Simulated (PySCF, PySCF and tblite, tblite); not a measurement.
# C2H7BClNO: a path driven as rotation about a bond, and NMR exchange

Aim: the barrier and rate of rotation about a bond in C2H7BClNO (`CNB(Cl)OC`), and what it does to NMR lines.

Computed with tblite 0.8.0 (tight binding) and PySCF 2.14.0 (DFT, with response routines of our own); each step states its level. Atoms count from 0 throughout.

### Step 1. The starting structure

13 atoms, charge 0, multiplicity 1; geometry from: force field or distance geometry start.

Bonds of the start (Å): B2–Cl3 1.86, B2–O4 1.46, C0–H6 1.12, C0–H7 1.11, C0–H8 1.11, C0–N1 1.45, C5–H10 1.12, C5–H11 1.11, C5–H12 1.12, N1–B2 1.53, N1–H9 1.04, O4–C5 1.40.

### Step 2. GFN2-xTB relaxation, start minimum

What the job is given:

```
{"job": {"xc": "GFN2-xTB", "basis": "xTB", "kind": "relax"}, "charge": 0, "multiplicity": 1}
C     -1.919100    -0.565100    -0.001900
N     -0.975800     0.367600     0.594900
B      0.115400     0.739700    -0.412100
Cl     0.257100     2.495900    -1.010600
O      1.018600    -0.286800    -0.936000
C      2.141700    -0.358200    -0.106000
H     -2.417400    -0.105600    -0.896000
H     -2.710500    -0.803700     0.745000
H     -1.420600    -1.515800    -0.286300
H     -1.494900     1.233500     0.861900
H      1.866300    -0.669900     0.929100
H      2.828100    -1.135900    -0.502200
H      2.706600     0.604800    -0.078800
```

Started as:

```
$ OMP_NUM_THREADS=1 python ens_run.py task.json out
```

The driver reads the study from task.json and runs its stages one after another.

Log:

```text
step      E/eV     max force
  0    -562.32985    3.357
  1    -562.66566    2.124
  2    -562.86547    1.461
  3    -562.91601    0.768
  4    -562.96368    0.550
  5    -562.98128    0.516
  6    -563.04667    0.854
  7    -563.07749    0.796
  8    -563.12626    0.521
  9    -563.16200    0.547
 10    -563.21190    0.743
 11    -563.25788    0.738
 12    -563.31671    0.705
 13    -563.36651    0.659
 14    -563.40689    0.655
 15    -563.44806    0.938
 16    -563.49410    1.000
 17    -563.54077    0.768
 18    -563.59603    0.658
 19    -563.65872    0.562
 20    -563.70580    0.674
 21    -563.74903    0.483
 22    -563.76756    0.490
 23    -563.77389    0.374
 24    -563.78330    0.260
 25    -563.79492    0.249
 26    -563.80028    0.290
 27    -563.80484    0.169
 28    -563.80853    0.132
 29    -563.81378    0.154
 30    -563.81777    0.176
 31    -563.82399    0.197
 32    -563.82966    0.243
 33    -563.83543    0.241
 34    -563.84096    0.216
 35    -563.84684    0.187
 36    -563.85269    0.206
 37    -563.85787    0.221
 38    -563.86157    0.195
 39    -563.86423    0.144
 40    -563.86674    0.114
 41    -563.86955    0.107
 42    -563.87103    0.105
 43    -563.87252    0.100
 44    -563.87360    0.085
 45    -563.87488    0.097
 46    -563.87607    0.080
 47    -563.87693    0.075
 48    -563.87738    0.063
 49    -563.87767    0.041
 50    -563.87786    0.046
 51    -563.87805    0.041
 52    -563.87829    0.047
 53    -563.87859    0.043
 54    -563.87886    0.035
 55    -563.87903    0.028
 56    -563.87912    0.021
 57    -563.87918    0.020
 58    -563.87923    0.018
 59    -563.87927    0.016
 60    -563.87931    0.017
 61    -563.87938    0.023
 62    -563.87950    0.036
 63    -563.87970    0.044
 64    -563.87995    0.039
 65    -563.88021    0.044
 66    -563.88048    0.046
 67    -563.88078    0.048
 68    -563.88109    0.054
 69    -563.88132    0.036
 70    -563.88144    0.022
 71    -563.88150    0.015
 72    -563.88154    0.020
 73    -563.88158    0.016
 74    -563.88162    0.016
 75    -563.88167    0.018
 76    -563.88172    0.016
 77    -563.88177    0.020
 78    -563.88183    0.019
 79    -563.88187    0.017
 80    -563.88193    0.018
 81    -563.88200    0.021
 82    -563.88210    0.027
 83    -563.88222    0.034
 84    -563.88234    0.035
 85    -563.88245    0.023
 86    -563.88253    0.017
 87    -563.88259    0.019
 88    -563.88263    0.016
 89    -563.88266    0.012
 90    -563.88267    0.007
 91    -563.88268    0.005
 92    -563.88268    0.004
 93    -563.88268    0.002
```

The energy fell by 1.553 eV, and the atoms moved 0.62 Å (root mean square).

### Step 3. Relaxed scan, rotation

What the job is given:

```
{"job": {"xc": "GFN2-xTB", "basis": "xTB", "coordinate": [["t", [1, 2, 4, 5], 0.5], ["t", [3, 2, 4, 5], 0.5]], "kind": "drive"}, "charge": 0, "multiplicity": 1}
C     -2.051470    -0.593806    -0.020559
N     -1.293004     0.639195    -0.053115
B      0.096373     0.746598    -0.095995
Cl     0.775251     2.379236    -0.134344
O      0.865577    -0.354670    -0.111481
C      2.274375    -0.371937    -0.144688
H     -2.707494    -0.665566    -0.891228
H     -2.660247    -0.647667     0.885008
H     -1.352636    -1.425363    -0.031114
H     -1.867325     1.467361    -0.045743
H      2.643703    -0.755476     0.809587
H      2.586494    -1.042149    -0.948062
H      2.686017     0.624730    -0.317234
```

Log:

```text
point  coordinate     E/eV
  0    -74.700     -563.86425
  1    -60.100     -563.80865
  2    -45.300     -563.72428
  3    -30.300     -563.62543
  4    -15.000     -563.53950
  5      0.400     -563.49336
  6     15.800     -563.49611
  7     31.000     -563.53591
  8     46.100     -563.59629
  9     60.900     -563.64625
 10     75.800     -563.68845
 11     90.500     -563.69691
```

The highest point is number 5, 8.6 kcal/mol above the first.

### Step 4. Nudged elastic band, leg 1

The job, as its differences from that of step 3:

```diff
@@ -1,2 +1,2 @@
-{"job": {"xc": "GFN2-xTB", "basis": "xTB", "coordinate": [["t", [1, 2, 4, 5], 0.5], ["t", [3, 2, 4, 5], 0.5]], "kind": "drive"}, "charge": 0, "multiplicity": 1}
+{"job": {"xc": "GFN2-xTB", "basis": "xTB", "kind": "neb"}, "charge": 0, "multiplicity": 1}
 C     -2.051470    -0.593806    -0.020559
```

Log:

```text
image   E - E0 / eV
  0       0.0000
  1       0.0854
  2       0.2862
  3       0.3918
  4       0.2424
  5       0.1857
  6       0.1797
```

The highest point is number 3, 9.0 kcal/mol above the first.

### Step 5. Saddle search, leg 1

What the job is given:

```
{"job": {"xc": "GFN2-xTB", "basis": "xTB", "kind": "saddle"}, "charge": 0, "multiplicity": 1}
C     -1.698884    -0.651477     0.157334
N     -1.164917     0.693496     0.081856
B      0.101463     1.091903    -0.341965
Cl     0.348303     2.837873    -0.462294
O      1.099852     0.280648    -0.762559
C      1.987039    -0.508920    -0.010646
H     -2.526412    -0.771534    -0.546636
H     -2.062382    -0.863989     1.165636
H     -0.917557    -1.361864    -0.100076
H     -1.855921     1.399019     0.291249
H      1.477792    -1.035647     0.802357
H      2.438694    -1.233397    -0.690099
H      2.772930     0.123889     0.415844
```

Log:

```text
step      E/eV     max force
  0    -563.49092   0.0345
  1    -563.49072   0.1409
  2    -563.49031   0.0379
  3    -563.49099   0.0279
  4    -563.49136   0.0943
  5    -563.49137   0.0150
  6    -563.49173   0.0121
  7    -563.49182   0.0226
  8    -563.49185   0.0010
lowest wavenumbers (cm-1): -144.6 113.3 127.8 159.9 171.3 186.7
```

Point group C1; 1 imaginary mode, 145i cm⁻¹, carried by C5, O4, H12, H10. Steps downhill from it reached both ends.

### Step 6. DFT refinement, start: B3LYP-D3(BJ)/def2-SVP

What the job is given:

```
{"job": {"xc": "B3LYP", "basis": "def2-SVP", "kind": "refine"}, "charge": 0, "multiplicity": 1}
C     -2.051470    -0.593806    -0.020559
N     -1.293004     0.639195    -0.053115
B      0.096373     0.746598    -0.095995
Cl     0.775251     2.379236    -0.134344
O      0.865577    -0.354670    -0.111481
C      2.274375    -0.371937    -0.144688
H     -2.707494    -0.665566    -0.891228
H     -2.660247    -0.647667     0.885008
H     -1.352636    -1.425363    -0.031114
H     -1.867325     1.467361    -0.045743
H      2.643703    -0.755476     0.809587
H      2.586494    -1.042149    -0.948062
H      2.686017     0.624730    -0.317234
```

Log:

```text
step      E/eV     max force
  0    -18919.99742   0.8800
  1    -18920.04328   0.3193
  2    -18920.04638   0.0908
  3    -18920.04672   0.0711
  4    -18920.04677   0.0312
  5    -18920.04688   0.0104
```

It took 58 s on 1 thread of Intel Xeon Platinum 8488C, shared host; peak memory 0.57 GiB.

Gain 0.049 eV; displacement 0.03 Å root mean square.

**DFT refinement, saddle of leg 1: B3LYP-D3(BJ)/def2-SVP**

What the job is given:

```
{"job": {"xc": "B3LYP", "basis": "def2-SVP", "kind": "refine"}, "charge": 0, "multiplicity": 1}
C     -1.695364    -0.644171     0.149238
N     -1.177924     0.705251     0.046993
B      0.098830     1.077370    -0.362735
Cl     0.407590     2.811633    -0.455773
O      1.055111     0.208592    -0.780666
C      1.976511    -0.504720     0.006908
H     -2.604749    -0.748876    -0.445231
H     -1.924316    -0.893051     1.188724
H     -0.947885    -1.336828    -0.229639
H     -1.860916     1.412592     0.274764
H      1.471744    -1.073817     0.794891
H      2.503439    -1.190737    -0.656914
H      2.697929     0.176761     0.469441
```

Log:

```text
step      E/eV     max force
  0    -18919.69842   1.0246
  1    -18919.75317   0.2307
  2    -18919.75582   0.3999
  3    -18919.75803   0.1345
  4    -18919.75886   0.1042
  5    -18919.75808   0.1136
  6    -18919.75753   0.1163
  7    -18919.75654   0.1209
  8    -18919.75631   0.1505
  9    -18919.75753   0.0394
 10    -18919.75762   0.0192
 11    -18919.75750   0.0773
 12    -18919.75770   0.0077
```

Wall time 2.2 min (1 thread of Intel Xeon Platinum 8488C, shared host); peak memory 0.59 GiB.

Gain 0.059 eV; displacement 0.15 Å root mean square.

**DFT refinement, end: B3LYP-D3(BJ)/def2-SVP**

What the job is given:

```
{"job": {"xc": "B3LYP", "basis": "def2-SVP", "kind": "refine"}, "charge": 0, "multiplicity": 1}
C     -1.509085    -0.697639     0.098296
N     -1.107242     0.671127    -0.158327
B      0.145295     1.275927    -0.316596
Cl     0.100455     3.006453    -0.621035
O      1.396126     0.786716    -0.281282
C      1.833237    -0.531411    -0.065463
H     -2.142383    -1.064726    -0.713918
H     -2.074874    -0.757404     1.032011
H     -0.639814    -1.341909     0.178040
H     -1.906730     1.283184    -0.234063
H      1.521823    -0.894473     0.917863
H      1.457453    -1.203787    -0.841706
H      2.923399    -0.512411    -0.108613
```

Log:

```text
step      E/eV     max force
  0    -18919.73786   1.2654
  1    -18919.80824   0.2524
  2    -18919.81027   0.0324
  3    -18919.81033   0.0301
  4    -18919.81033   0.0112
```

It took 52 s on 1 thread of Intel Xeon Platinum 8488C, shared host; peak memory 0.58 GiB.

The energy fell by 0.072 eV, and the atoms moved 0.05 Å (root mean square).

### Step 7. Shieldings, start: BHandHLYP/pcSseg-1

What the job is given:

```
{"job": {"kind": "nmr", "xc": "BHandHLYP", "basis": "pcSseg-1", "pop": false}, "charge": 0, "multiplicity": 1}
C     -2.056257    -0.592989    -0.022105
N     -1.313185     0.650122    -0.048750
B      0.082703     0.768024    -0.097232
Cl     0.792124     2.427698    -0.126503
O      0.867307    -0.337816    -0.124721
C      2.275452    -0.380177    -0.146312
H     -2.725334    -0.693861    -0.895343
H     -2.675623    -0.684900     0.888149
H     -1.351316    -1.434588    -0.037750
H     -1.868060     1.497310    -0.035292
H      2.652690    -0.754744     0.819814
H      2.600998    -1.074877    -0.936817
H      2.714114     0.611285    -0.336106
```

Log:

```text
coarse grid: 11376 points
cycle   1  E = -695.3037739627  dE =  7.238e-01  |g| = 5.792e-01  |ddm| = 2.918e+00
cycle   2  E = -695.3064822971  dE = -2.708e-03  |g| = 6.127e-01  |ddm| = 6.921e-01
cycle   3  E = -695.3701503461  dE = -6.367e-02  |g| = 6.526e-02  |ddm| = 3.668e-01
cycle   4  E = -695.3708326373  dE = -6.823e-04  |g| = 2.939e-02  |ddm| = 6.301e-02
cycle   5  E = -695.3710020665  dE = -1.694e-04  |g| = 5.768e-03  |ddm| = 2.323e-02
cycle   6  E = -695.3710085443  dE = -6.478e-06  |g| = 2.015e-03  |ddm| = 5.036e-03
final grid: 105176 points
cycle   7  E = -695.4006018464  dE = -1.479e-05  |g| = 4.382e-03  |ddm| = 1.059e-02
cycle   8  E = -695.4006017213  dE =  1.251e-07  |g| = 4.532e-03  |ddm| = 5.477e-03
cycle   9  E = -695.4006060035  dE = -4.282e-06  |g| = 3.391e-04  |ddm| = 2.768e-03
cycle  10  E = -695.4006060253  dE = -2.180e-08  |g| = 1.262e-04  |ddm| = 2.878e-04
cycle  11  E = -695.4006060287  dE = -3.421e-09  |g| = 3.433e-05  |ddm| = 1.019e-04
cycle  12  E = -695.4006060289  dE = -2.012e-10  |g| = 7.361e-06  |ddm| = 2.123e-05
converged SCF energy = -695.4006060289

GIAO shielding tensors (ppm)
atom      isotropic    diamagn.    paramagn.     s11        s22        s33       span
  0 C      155.382     242.215     -86.833    131.662    149.999    184.485     52.824
  1 N      187.174     322.510    -135.336    132.739    194.057    234.727    101.988
  2 B       77.517     195.931    -118.414     56.397     82.729     93.424     37.027
  3 Cl     926.704    1149.845    -223.141    782.916    968.426   1028.769    245.852
  4 O      255.383     398.487    -143.104    123.397    295.091    347.661    224.264
  5 C      130.336     239.357    -109.020    103.138    106.863    181.007     77.869
  6 H       28.982      27.748       1.234     23.901     26.768     36.278     12.376
  7 H       28.977      27.930       1.047     23.908     26.747     36.275     12.367
  8 H       28.162      29.959      -1.797     23.046     28.962     32.477      9.430
  9 H       29.260      32.027      -2.767     20.420     31.059     36.302     15.882
 10 H       27.863      27.661       0.202     23.702     25.350     34.536     10.834
 11 H       27.807      27.469       0.338     23.513     25.560     34.348     10.835
 12 H       27.315      28.122      -0.807     22.278     27.857     31.811      9.532
```

It took 15 s on 1 thread of Intel Xeon Platinum 8488C, shared host; peak memory 0.72 GiB.

This run: HOMO -8.49 eV, LUMO 2.24 eV; dipole 1.52 D.

[end of part 1 of 2]
